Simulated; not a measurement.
# CaGeH4: one candidate structure, part 2 of 2

Aim: relax CaGeH4 from this start, scheelite type (I4_1/a, No. 88), and see where it ends.

DFT PBE, scalar-relativistic, plane waves, PAW.

### 4 Relaxing cell and atoms

input.yaml

```yaml
crystal:
  lattice:
    - [-2.5301319102, 2.5301319102, 5.4312081339]
    - [2.5301319102, -2.5301319102, 5.4312081339]
    - [2.5301319102, 2.5301319102, -5.4312081339]
  atoms:
    - { symbol: Ca, position: [0.25, 0.75, 0.5] }
    - { symbol: Ca, position: [0.5, 0.5, 0.0] }
    - { symbol: Ge, position: [0.75, 0.25, 0.5] }
    - { symbol: Ge, position: [0.0, 0.0, 0.0] }
    - { symbol: H, position: [0.6483252374, 0.625, 0.5233252374] }
    - { symbol: H, position: [0.375, 0.3516747626, 0.4766747626] }
    - { symbol: H, position: [0.1016747626, 0.125, 0.4766747626] }
    - { symbol: H, position: [0.875, 0.8983252374, 0.5233252374] }
    - { symbol: H, position: [0.1016747626, 0.625, 0.9766747626] }
    - { symbol: H, position: [0.375, 0.8983252374, 0.0233252374] }
    - { symbol: H, position: [0.6483252374, 0.125, 0.0233252374] }
    - { symbol: H, position: [0.875, 0.3516747626, 0.9766747626] }
basis:
  ecutwfc: 420
kpoints:
  mp_grid: { grid: [10, 10, 10] }
hamiltonian:
  xc: pbe
scf:
  occupations: { method: gaussian, width: 0.1 }
output:
  forces: true
  stress: true
  eigenvalues: true
relax:
  adjacent_minimum: "off"
  f_tol: 0.01
  max_steps: 80
  cell: { stress_tol: 0.05 }
```

Launch:

```sh
> dft run input.yaml --threads 1 --pin off --max-ram 2560MiB --backend cpu --events-out ev --progress --plain --runs-dir out
```

The program printed:

```text
Warning: RAYON_NUM_THREADS=1 ignored (pool sized by the plan → 1); use --threads N
Engine: dft, aarch64-unknown-linux-gnu
Pseudopotentials: kind: paw
Pseudopotential: Ca, paw, valence charge 10, recommended cutoff 420 eV (normal), Ca.paw
Pseudopotential: Ge, paw, valence charge 14, recommended cutoff 420 eV (normal), Ge.paw
Pseudopotential: H, paw, valence charge 1, recommended cutoff 420 eV (normal), H.paw
Functional definition: PBE
  parameter kappa = 0.804
  parameter beta = 0.06672455060314922
  exchange = pbe_x(kappa = kappa, mu = beta*pi^2/3)
  correlation = pbe_c(beta = beta)
Crystal: 12 atoms, lattice volume = 139.073 Å³
Basis set: ecut = 420 eV, 2695 PW (Γ), exchange–correlation on 90×90×90 points (8 copies of the dense FFT grid, shifted against one another)
Bands: 40, of which v1, the nominal top of the filled ones, is band 28 counted from 1 (27 counted from 0)
Symmetry: 16 space group operations
Space group: I41/amd (ITA 141), of the structure as read, at distance tolerance 5.2e-5 Å
k-points: 102 of 1000
Non-local potential: Ca, projectors of the file, l = 0: 3, l = 1: 2, l = 2: 2
Non-local potential: Ge, projectors of the file, l = 0: 2, l = 1: 2, l = 2: 3, l = 3: 1
Non-local potential: H, projectors of the file, l = 0: 2, l = 1: 1
PAW form: soft (Blöchl's): semilocal exchange-correlation on the pseudo side does not see the compensation charge
PAW one-centre angular grid: Ca, 110 points (default); XC on 64 Gauss nodes
PAW one-centre angular grid: Ge, 590 points (default); XC on 64 Gauss nodes
PAW one-centre angular grid: H, 110 points (default); XC on 64 Gauss nodes
Initial density: superposition of atomic densities (neutral atoms: chi_scale 0, normalization atom), corrected by the library's trained network
Initial wavefunctions: pseudopotential atomic-orbital guess
Functional: x = pbe(κ = 0.804, μ = 0.2195149727645171), c = pbe(β = 0.06672455060314922)
SCF iter   1: F=—  HF=-12349.673674 eV  |F-HF|=—  |Δ(HF+E_count)|=         —  Δρ=2.76e-3  dr2=1.21e-2  ethr=1.77e-3  ⟨swp⟩=9.0  Hψ=20533  notcnv=0  defer=38
preconditioner: auto → Kerker (q_TF=auto, 2.344 Å⁻¹)  [metal: Δε(μ)=0.016 eV  Ē_g=7.966 eV  σ=0.100 eV  W_gap=0.09  n_scr=32 (ndim 8)  ℏωp=14.1 eV  f_vac=0.009  D(μ)=1.06/eV (n_scr^D=2)]
SCF iter   2: F=—  HF=-12349.673417 eV  |F-HF|=—  |Δ(HF+E_count)|=   2.57e-4  Δρ=1.45e-3  dr2=3.91e-3  ethr=2.17e-5  ⟨swp⟩=2.1  Hψ=5594  notcnv=0  defer=51
SCF iter   3: F=—  HF=-12349.673938 eV  |F-HF|=—  |Δ(HF+E_count)|=   5.21e-4  Δρ=5.43e-4  dr2=5.64e-4  ethr=6.99e-6  ⟨swp⟩=2.3  Hψ=4958  notcnv=0  defer=51
SCF iter   4: F=—  HF=-12349.674149 eV  |F-HF|=—  |Δ(HF+E_count)|=   2.11e-4  Δρ=2.35e-4  dr2=1.49e-4  ethr=1.01e-6  ⟨swp⟩=2.0  Hψ=6082  notcnv=0  defer=51
SCF iter   5: F=—  HF=-12349.674247 eV  |F-HF|=—  |Δ(HF+E_count)|=   9.76e-5  Δρ=1.11e-4  dr2=3.25e-5  ethr=2.67e-7  ⟨swp⟩=2.0  Hψ=6084  notcnv=0  defer=51
SCF iter   6: F=—  HF=-12349.674191 eV  |F-HF|=—  |Δ(HF+E_count)|=   5.58e-5  Δρ=3.37e-5  dr2=2.81e-6  ethr=5.81e-8  ⟨swp⟩=2.0  Hψ=6115  notcnv=0  defer=51
SCF iter   7: F=—  HF=-12349.674195 eV  |F-HF|=—  |Δ(HF+E_count)|=   4.01e-6  Δρ=8.33e-6  dr2=1.48e-7  ethr=5.02e-9  ⟨swp⟩=2.0  Hψ=4483  notcnv=0  defer=51
SCF iter   8: F=-12349.674195 eV  HF=-12349.674195 eV  |F-HF|=9.71e-10  |Δ(HF+E_count)|=   1.68e-7  Δρ=1.63e-6  dr2=4.94e-9  ethr=1.79e-10  ⟨swp⟩=8.6  Hψ=17535  notcnv=0
SCF 1 converged in 8 iterations: F = -12349.674195 eV  dr2 = 4.94e-9
relax step   1: F+E_penalty+E_count = -12349.67419512 eV  Δ(F+E_penalty+E_count) = +0.000e0 eV  max|allowed force component| = 1.072e-2 eV/Å  Δτ_max = 0.0000 Å  P = -0.138 GPa  Ω = 139.073 Å³  (8 SCF iters, dr2 threshold 1.00e-7 eV, accepted)
Crystal: 12 atoms, lattice volume = 138.358 Å³
Basis set: ecut = 420 eV, 2663 PW (Γ), exchange–correlation on 90×90×90 points (8 copies of the dense FFT grid, shifted against one another)
Initial density: handed on by an earlier stage of this run
Initial wavefunctions: those handed on with the density
iter 1 solved again at ethr=1.20e-6 eV; its pass at ethr=3.10e-3 eV (dr2=6.73e-4 eV) is discarded
SCF iter   1: F=—  HF=-12349.675201 eV  |F-HF|=—  |Δ(HF+E_count)|=         —  Δρ=6.87e-4  dr2=6.41e-4  ethr=1.20e-6  ⟨swp⟩=2.0  Hψ=19135  notcnv=0
preconditioner: auto → LDOS  [metal: Δε(μ)=0.017 eV  Ē_g=7.987 eV  σ=0.100 eV  W_gap=0.09  n_scr=32 (ndim 8)  ℏωp=14.1 eV  f_vac=0.014  D(μ)=1.17/eV (n_scr^D=2)  β→1.0]
SCF iter   2: F=—  HF=-12349.675101 eV  |F-HF|=—  |Δ(HF+E_count)|=   1.01e-4  Δρ=1.63e-4  dr2=5.67e-5  ethr=1.15e-6  ⟨swp⟩=2.2  Hψ=5430  notcnv=0
SCF iter   3: F=—  HF=-12349.675080 eV  |F-HF|=—  |Δ(HF+E_count)|=   2.07e-5  Δρ=6.49e-5  dr2=3.40e-6  ethr=1.01e-7  ⟨swp⟩=2.0  Hψ=6737  notcnv=0
SCF iter   4: F=—  HF=-12349.674979 eV  |F-HF|=—  |Δ(HF+E_count)|=   1.01e-4  Δρ=1.28e-5  dr2=2.61e-7  ethr=6.07e-9  ⟨swp⟩=2.0  Hψ=6712  notcnv=0
SCF iter   5: F=-12349.674979 eV  HF=-12349.674979 eV  |F-HF|=1.02e-8  |Δ(HF+E_count)|=   9.95e-8  Δρ=2.55e-6  dr2=1.13e-8  ethr=8.88e-11  ⟨swp⟩=5.2  Hψ=13748  notcnv=0
SCF 2 converged in 5 iterations: F = -12349.674979 eV  dr2 = 1.13e-8
relax step   2: F+E_penalty+E_count = -12349.67497888 eV  Δ(F+E_penalty+E_count) = -7.838e-4 eV  max|allowed force component| = 1.346e-2 eV/Å  Δτ_max = 0.0080 Å  P = -0.025 GPa  Ω = 138.358 Å³  energy of the carried Pulay correction = +4.988e-4 eV  (5 SCF iters, dr2 threshold 4.97e-8 eV, accepted)
Crystal: 12 atoms, lattice volume = 138.188 Å³
Basis set: ecut = 420 eV, 2647 PW (Γ), exchange–correlation on 90×90×90 points (8 copies of the dense FFT grid, shifted against one another)
iter 1 solved again at ethr=8.90e-7 eV; its pass at ethr=3.10e-3 eV (dr2=4.98e-4 eV) is discarded
SCF iter   1: F=—  HF=-12349.675540 eV  |F-HF|=—  |Δ(HF+E_count)|=         —  Δρ=4.14e-4  dr2=4.87e-4  ethr=8.90e-7  ⟨swp⟩=2.0  Hψ=15762  notcnv=0
preconditioner: auto → LDOS  [metal: Δε(μ)=0.015 eV  Ē_g=7.983 eV  σ=0.100 eV  W_gap=0.09  n_scr=32 (ndim 8)  ℏωp=14.1 eV  f_vac=0.014  D(μ)=1.18/eV (n_scr^D=2)  β→1.0]
SCF iter   2: F=—  HF=-12349.675412 eV  |F-HF|=—  |Δ(HF+E_count)|=   1.28e-4  Δρ=1.38e-4  dr2=6.54e-5  ethr=8.69e-7  ⟨swp⟩=2.0  Hψ=4998  notcnv=0
SCF iter   3: F=—  HF=-12349.675395 eV  |F-HF|=—  |Δ(HF+E_count)|=   1.74e-5  Δρ=1.62e-5  dr2=2.80e-7  ethr=1.17e-7  ⟨swp⟩=2.0  Hψ=4944  notcnv=0
SCF iter   4: F=—  HF=-12349.675297 eV  |F-HF|=—  |Δ(HF+E_count)|=   9.77e-5  Δρ=4.03e-6  dr2=1.86e-8  ethr=2.02e-11  ⟨swp⟩=6.7  Hψ=17591  notcnv=0
SCF iter   5: F=-12349.675297 eV  HF=-12349.675297 eV  |F-HF|=3.27e-10  |Δ(HF+E_count)|=   9.98e-9  Δρ=9.43e-7  dr2=1.27e-9  ethr=2.02e-11  ⟨swp⟩=4.0  Hψ=11235  notcnv=0
SCF 3 converged in 5 iterations: F = -12349.675297 eV  dr2 = 1.27e-9
relax step   3: F+E_penalty+E_count = -12349.67529704 eV  Δ(F+E_penalty+E_count) = -3.182e-4 eV  max|allowed force component| = 3.064e-3 eV/Å  Δτ_max = 0.0042 Å  P = +0.046 GPa  Ω = 138.188 Å³  energy of the carried Pulay correction = +6.176e-4 eV  (5 SCF iters, dr2 threshold 1.13e-8 eV, accepted)
Crystal: 12 atoms, lattice volume = 138.321 Å³
iter 1 solved again at ethr=5.77e-8 eV; its pass at ethr=3.10e-3 eV (dr2=3.23e-5 eV) is discarded
SCF iter   1: F=—  HF=-12349.675347 eV  |F-HF|=—  |Δ(HF+E_count)|=         —  Δρ=1.01e-4  dr2=3.11e-5  ethr=5.77e-8  ⟨swp⟩=2.0  Hψ=17776  notcnv=0
preconditioner: auto → LDOS  [metal: Δε(μ)=0.018 eV  Ē_g=7.985 eV  σ=0.100 eV  W_gap=0.10  n_scr=32 (ndim 8)  ℏωp=14.1 eV  f_vac=0.015  D(μ)=1.16/eV (n_scr^D=2)  β→1.0]
SCF iter   2: F=—  HF=-12349.675340 eV  |F-HF|=—  |Δ(HF+E_count)|=   7.06e-6  Δρ=3.95e-5  dr2=4.48e-6  ethr=5.56e-8  ⟨swp⟩=2.0  Hψ=5006  notcnv=0
SCF iter   3: F=—  HF=-12349.675238 eV  |F-HF|=—  |Δ(HF+E_count)|=   1.02e-4  Δρ=8.00e-6  dr2=7.34e-8  ethr=8.01e-9  ⟨swp⟩=2.0  Hψ=6740  notcnv=0
SCF iter   4: F=—  HF=-12349.675238 eV  |F-HF|=—  |Δ(HF+E_count)|=   5.09e-8  Δρ=3.32e-6  dr2=1.22e-8  ethr=2.56e-11  ⟨swp⟩=4.6  Hψ=14385  notcnv=0
SCF iter   5: F=-12349.675238 eV  HF=-12349.675238 eV  |F-HF|=9.09e-11  |Δ(HF+E_count)|=   6.16e-9  Δρ=9.57e-7  dr2=1.59e-9  ethr=2.18e-11  ⟨swp⟩=4.0  Hψ=10996  notcnv=0
SCF 4 converged in 5 iterations: F = -12349.675238 eV  dr2 = 1.59e-9
relax step   4: F+E_penalty+E_count = -12349.67523796 eV  Δ(F+E_penalty+E_count) = +5.908e-5 eV  max|allowed force component| = 1.328e-5 eV/Å  Δτ_max = 0.0006 Å  P = -0.002 GPa  Ω = 138.321 Å³  energy of the carried Pulay correction = +5.245e-4 eV  (5 SCF iters, dr2 threshold 1.43e-8 eV, accepted)
Initial wavefunctions: pseudopotential atomic-orbital guess (no wavefunctions were taken with the density)
iter 1 solved again at ethr=1.07e-6 eV; its pass at ethr=3.10e-3 eV (dr2=6.01e-4 eV) is discarded
SCF iter   1: F=—  HF=-12349.674818 eV  |F-HF|=—  |Δ(HF+E_count)|=         —  Δρ=1.41e-5  dr2=3.60e-8  ethr=1.07e-6  ⟨swp⟩=2.8  Hψ=28864  notcnv=0
eigensolver tolerance schedule: the retry pair's looser diagonalisation over-reported the residual by 16682.64 of it (diagonalisation noise at an unbounded share of the residual, at the tolerance the schedule requests for it); recorded, not acted on — ethr = c·dr2/N_el stays at c = 1.0e-1
preconditioner: auto → LDOS  [metal: Δε(μ)=0.017 eV  Ē_g=7.984 eV  σ=0.100 eV  W_gap=0.09  n_scr=32 (ndim 8)  ℏωp=14.1 eV  f_vac=0.015  D(μ)=1.16/eV (n_scr^D=2)  β→1.0]
SCF iter   2: F=—  HF=-12349.674722 eV  |F-HF|=—  |Δ(HF+E_count)|=   9.55e-5  Δρ=1.15e-6  dr2=1.28e-9  ethr=6.43e-11  ⟨swp⟩=3.0  Hψ=7899  notcnv=0
SCF iter   3: F=—  HF=-12349.674722 eV  |F-HF|=—  |Δ(HF+E_count)|=  2.26e-10  Δρ=4.85e-7  dr2=1.93e-10  ethr=1.00e-12  ⟨swp⟩=7.2  Hψ=16741  notcnv=0
SCF iter   4: F=-12349.674722 eV  HF=-12349.674722 eV  |F-HF|=1.64e-11  |Δ(HF+E_count)|=  1.04e-10  Δρ=8.55e-8  dr2=1.02e-11  ethr=1.00e-12  ⟨swp⟩=4.0  Hψ=11230  notcnv=0
SCF 5 converged in 4 iterations: F = -12349.674722 eV  dr2 = 1.02e-11
relax step   5: F+E_penalty+E_count = -12349.67472218 eV  Δ(F+E_penalty+E_count) = +5.158e-4 eV  max|allowed force component| = 1.697e-5 eV/Å  Δτ_max = 0.0000 Å  P = -0.004 GPa  Ω = 138.321 Å³  stress off target by 4.55e-3 GPa  SCF on the basis re-selected at this cell (its energy is not comparable with the rows above)  (4 SCF iters)
basis re-selected at this cell: Δ(F+E_penalty+E_count) = +5.158e-4 eV, ΔP = -0.002 GPa vs the last step (what re-selecting the basis moved, of the pressure what is left beyond the Pulay correction that the steps carried, after the strain that the cell walked since its last selection, with what the two solves' SCF thresholds leave and, on support functions, any second-order correction that the steps lacked; it is no measure of the basis error at this ecutwfc). This SCF's stress stands 4.55e-3 GPa from its target on what of the cell is left free (relax.cell.stress_tol is 5.00e-2 GPa) and its largest allowed force component is 1.70e-5 eV/Å (relax.f_tol is 1.00e-2 eV/Å): within both
SCF converged after 4 iterations
Free energy (F): -12349.674722 eV
Harris-Foulkes:  -12349.674722 eV  (|F-HF|=1.64e-11)
Internal energy: -12349.668912 eV  (E = F + TS)
E sigma→0 (E₀):  -12349.671817 eV
Entropy (-TS):   -0.005810 eV (-0.484 meV/atom)
Fermi energy:    6.109045 eV
--- Per-component energies (eV) ---
  E_band       = -669.915505
  E_kinetic    = 882.253183
  E_local      = -6692.164770  (includes V_loc(G=0)·N_el)
  E_nonlocal   = 964.701182
  E_hartree    = 2738.945733
  E_xc         = -497.315011
  E_vxc        = -563.809787  (∫ρ·V_xc dr)
  E_paw        = -5748.909938  (= ΣΔE_a)
  E_vpaw       = -738.778626  (= ΣTr[D̂ρ^β])
  E_aug_tail   = -0.008254  (compensation charges beyond the density's cutoff)
  E_ewald      = -3997.171038
  E_smearing   = -0.005810  (= −TS)
  E_closure    = 0.000000  (closes the sum)
  Σ components = -12349.674722   (vs F -12349.674722, Δ=0.00e0)
--- Forces (eV/Å), atoms counted from 1 ---
  atom   1  Ca    -0.00000000    -0.00000000     0.00000000
  atom   2  Ca    -0.00000000    -0.00000000     0.00000000
  atom   3  Ge     0.00000000    -0.00000000     0.00000000
  atom   4  Ge     0.00000000    -0.00000000     0.00000000
  atom   5  H      0.00000000    -0.00001697     0.00000000
  atom   6  H      0.00001697     0.00000000    -0.00000000
  atom   7  H      0.00000000     0.00001697    -0.00000000
  atom   8  H     -0.00001697    -0.00000000     0.00000000
  atom   9  H      0.00000000     0.00001697    -0.00000000
  atom  10  H     -0.00001697    -0.00000000     0.00000000
  atom  11  H      0.00000000    -0.00001697    -0.00000000
  atom  12  H      0.00001697     0.00000000     0.00000000
  max |Σ_I F_I| component: 2.12e-16 eV/Å
--- Stress (GPa, compression-positive) ---
       -0.004548       0.000000       0.000000
        0.000000      -0.004548       0.000000
        0.000000      -0.000000      -0.002686
  P = ⅓ Tr σ = -0.0039 GPa (-0.039 kbar)
--- Band table (eV; the first three rows and the last of 102) ---
  k-point 0: bands = ["-34.6224", "-34.6010", "-18.7347", "-18.7322", "-18.7313", "-18.7313", "-18.7236", "-18.7236", "-18.7207", "-18.7206", "-18.7182", "-18.7153", "-15.7308", "-15.6880", "-15.6880", "-15.6484", "-15.6484", "-15.5741", "-4.5138", "-1.1507", "0.2501", "1.6998", "1.6998", "1.9522", "1.9522", "3.8013", "4.9701", "6.1044", "6.4141", "7.1990", "7.7667", "8.7110", "8.7110", "9.7885", "9.7885", "9.8807", "10.4864", "10.6008", "10.6008", "10.7031"]
  k-point 1: bands = ["-34.6218", "-34.6015", "-18.7348", "-18.7323", "-18.7312", "-18.7311", "-18.7240", "-18.7238", "-18.7205", "-18.7204", "-18.7182", "-18.7154", "-15.7309", "-15.6907", "-15.6872", "-15.6502", "-15.6457", "-15.5747", "-4.4292", "-1.2854", "0.2578", "1.6040", "1.7305", "1.7779", "1.9859", "3.7668", "5.3021", "6.0186", "6.4210", "7.3473", "7.6393", "8.7514", "9.0079", "9.2393", "9.8727", "10.1378", "10.2303", "10.5380", "10.9704", "11.1030"]
  k-point 2: bands = ["-34.6203", "-34.6030", "-18.7349", "-18.7327", "-18.7308", "-18.7303", "-18.7250", "-18.7243", "-18.7201", "-18.7198", "-18.7181", "-18.7157", "-15.7311", "-15.6977", "-15.6850", "-15.6551", "-15.6379", "-15.5771", "-4.1917", "-1.6450", "0.2947", "1.3333", "1.3807", "2.0464", "2.0818", "3.5767", "5.2408", "5.9436", "7.1638", "7.4688", "7.7861", "8.6503", "8.6856", "9.8107", "10.0152", "10.1931", "10.6038", "10.6338", "11.2049", "11.2185"]
  k-point 101: bands = ["-34.6117", "-34.6117", "-18.7344", "-18.7344", "-18.7340", "-18.7340", "-18.7204", "-18.7204", "-18.7189", "-18.7189", "-18.7179", "-18.7179", "-15.7140", "-15.7140", "-15.6544", "-15.6544", "-15.6226", "-15.6226", "-3.4383", "-3.4383", "1.0161", "1.0161", "3.0049", "3.0049", "3.2384", "3.2384", "4.7521", "4.7521", "6.8465", "6.8465", "7.4306", "7.4306", "8.9846", "8.9846", "9.8025", "9.8025", "10.4401", "10.4401", "10.7807", "10.7807"]
--- Relaxed structure (4 steps of the walk, 4 accepted, 1 SCFs on fresh bases) ---
  F+E_penalty+E_count = -12349.67472218 eV   max|allowed force component| = 1.697e-5 eV/Å   (the final SCF, on the basis selected at the relaxed cell)
  cell:  # Å, volume = 138.3215 Å³
    - [-2.523720783787617, 2.523720783787617, 5.429338851225715]
    - [2.523720783787617, -2.523720783787617, 5.429338851225715]
    - [2.523720783787617, 2.523720783787617, -5.429338851225715]
  atoms:
    - { symbol: Ca, position: [0.24999999999999994, 0.7500000000000001, 0.5000000000000001] }
    - { symbol: Ca, position: [0.5, 0.5, 1.249838525678321e-20] }
    - { symbol: Ge, position: [0.7500000000000001, 0.24999999999999994, 0.5000000000000001] }
    - { symbol: Ge, position: [2.856773772979044e-20, -1.6069352473006904e-20, 1.2498385256783427e-20] }
    - { symbol: H, position: [0.6491922762745215, 0.625, 0.5241922762745216] }
    - { symbol: H, position: [0.3750000000000001, 0.3508077237254786, 0.47580772372547864] }
    - { symbol: H, position: [0.10080772372547855, 0.12500000000000006, 0.47580772372547864] }
    - { symbol: H, position: [0.875, 0.8991922762745216, 0.5241922762745216] }
    - { symbol: H, position: [0.10080772372547854, 0.6250000000000001, 0.9758077237254786] }
    - { symbol: H, position: [0.37500000000000006, 0.8991922762745217, 0.024192276274521474] }
    - { symbol: H, position: [0.6491922762745216, 0.125, 0.024192276274521474] }
    - { symbol: H, position: [0.8750000000000001, 0.35080772372547864, 0.9758077237254785] }
```

Wall time 2.3 min (1 thread of Arm Neoverse V2, shared host); peak memory 0.7 GiB.

Relaxation path:

```
step  E - E(step 1) (eV/cell)  largest force component (eV/Å)  pressure (GPa)  volume (Å³)
   1                   0.0000                          0.0107           -0.14       139.07
   2                  -0.0008                          0.0135           -0.02       138.36
   3                  -0.0011                          0.0031            0.05       138.19
   4                  -0.0010                          0.0000            0.00       138.32
   5                  -0.0005                          0.0000            0.00       138.32
```

Step 1 is the start. Step 5 repeats the geometry before it on a plane-wave basis chosen anew for that cell, so its energy need not be comparable with the rows above.

Lengths and angles in the start's conventional setting:

|  | before | after | change |
| --- | --- | --- | --- |
| a (Å) | 5.060 | 5.047 | -0.3 % |
| b (Å) | 5.060 | 5.047 | -0.3 % |
| c (Å) | 10.862 | 10.859 | 0.0 % |
| volume (Å³/atom) | 11.59 | 11.53 | -0.5 % |
| shortest distance (Å) | 2.182 | 2.176 | -0.3 % |
| space group (0.01 Å) | I4_1/amd | I4_1/amd | same |

Forces and stress were held to the start's 16 operations: a distortion of lower symmetry was not tested.

### 5 Variant: ecutwfc 51.4 Ry

input.yaml

```yaml
crystal:
  lattice:
    - [-2.5237207838, 2.5237207838, 5.4293388512]
    - [2.5237207838, -2.5237207838, 5.4293388512]
    - [2.5237207838, 2.5237207838, -5.4293388512]
  atoms:
    - { symbol: Ca, position: [0.25, 0.75, 0.5] }
    - { symbol: Ca, position: [0.5, 0.5, 0.0] }
    - { symbol: Ge, position: [0.75, 0.25, 0.5] }
    - { symbol: Ge, position: [0.0, 0.0, 0.0] }
    - { symbol: H, position: [0.6491922763, 0.625, 0.5241922763] }
    - { symbol: H, position: [0.375, 0.3508077237, 0.4758077237] }
    - { symbol: H, position: [0.1008077237, 0.125, 0.4758077237] }
    - { symbol: H, position: [0.875, 0.8991922763, 0.5241922763] }
    - { symbol: H, position: [0.1008077237, 0.625, 0.9758077237] }
    - { symbol: H, position: [0.375, 0.8991922763, 0.0241922763] }
    - { symbol: H, position: [0.6491922763, 0.125, 0.0241922763] }
    - { symbol: H, position: [0.875, 0.3508077237, 0.9758077237] }
basis:
  ecutwfc: "51.4 Ry"
kpoints:
  mp_grid: { grid: [10, 10, 10] }
hamiltonian:
  xc: pbe
scf:
  occupations: { method: gaussian, width: 0.1 }
output:
  forces: true
  eigenvalues: true
  stress: true
```

Launch:

```sh
> dft run input.yaml --threads 1 --pin off --max-ram 2560MiB --backend cpu --events-out ev --progress --plain --runs-dir out
```

The program printed, cut to the lines that bear on the results:

```text
Warning: RAYON_NUM_THREADS=1 ignored (pool sized by the plan → 1); use --threads N
[...]
Pseudopotentials: kind: paw
Pseudopotential: Ca, paw, valence charge 10, recommended cutoff 420 eV (normal), Ca.paw
Pseudopotential: Ge, paw, valence charge 14, recommended cutoff 420 eV (normal), Ge.paw
Pseudopotential: H, paw, valence charge 1, recommended cutoff 420 eV (normal), H.paw
Functional definition: PBE
[...]
Crystal: 12 atoms, lattice volume = 138.321 Å³
Basis set: ecut = 699.3326265218916 eV, 5751 PW (Γ), exchange–correlation on 120×120×120 points (8 copies of the dense FFT grid, shifted against one another)
Bands: 40, of which v1, the nominal top of the filled ones, is band 28 counted from 1 (27 counted from 0)
Symmetry: 16 space group operations
Space group: I41/amd (ITA 141), of the structure as read, at distance tolerance 5.2e-5 Å
k-points: 102 of 1000
[...]
SCF converged after 8 iterations
Free energy (F): -12349.690956 eV
[...]
E sigma→0 (E₀):  -12349.688051 eV
Entropy (-TS):   -0.005810 eV (-0.484 meV/atom)
Fermi energy:    6.108618 eV
[...]
--- Forces (eV/Å), atoms counted from 1 ---
  atom   1  Ca     0.00000000    -0.00000000     0.00000000
  atom   2  Ca     0.00000000    -0.00000000     0.00000000
  atom   3  Ge     0.00000000     0.00000000     0.00000000
  atom   4  Ge     0.00000000     0.00000000     0.00000000
  atom   5  H     -0.00000000     0.00023638    -0.00000000
  atom   6  H     -0.00023638     0.00000000    -0.00000000
  atom   7  H      0.00000000    -0.00023638     0.00000000
  atom   8  H      0.00023638    -0.00000000     0.00000000
[...]
--- Stress (GPa, compression-positive) ---
       -0.009604       0.000000       0.000000
        0.000000      -0.009604      -0.000000
       -0.000000      -0.000000      -0.011205
  P = ⅓ Tr σ = -0.0101 GPa (-0.101 kbar)
--- Band table (eV; the first three rows and the last of 102) ---
[...]
```

It took 66 s on 1 thread of Arm Neoverse V2, shared host; peak memory 1.1 GiB.

| run | ending | energy change | pressure (GPa) | gap (eV) | force (eV/Å) | cycles | time |
| --- | --- | --- | --- | --- | --- | --- | --- |
| step 4 | converged | 0 | 0.0 | 0.00 | 0.00 | - | 2.3 min |
| variant | converged | -1.4 meV/atom | 0.0 | 0.00 | 0.00 | 8 | 66 s |

Changing the cutoff moves the energy by -1.4 meV/atom. More plane waves (699.333 against 420 eV) lower the energy, so the reference carries at least that much basis error.

### 6 Results

What follows sums up all 2 parts. Changes of volume or cell count from the first structure of part 1.

Formation energies count from the elements, computed with the same settings in runs not shown here.

| quantity | value |
| --- | --- |
| cell (conventional) | a = 5.047 Å, b = 5.047 Å, c = 10.859 Å, α = 90.00°, β = 90.00°, γ = 90.00° |
| space group | I4_1/amd (No. 141) |
| volume | 11.53 Å³/atom |
| gap on the mesh | none (metal) |
| formation energy from the elements | +0.082 eV/atom |

**Reading.** The structure ended in another space group than at the start: I4_1/a to I4_1/amd. The formation energy of +0.08 eV/atom is positive, so the elements lie lower than this structure; another structure of the compound can lie lower.
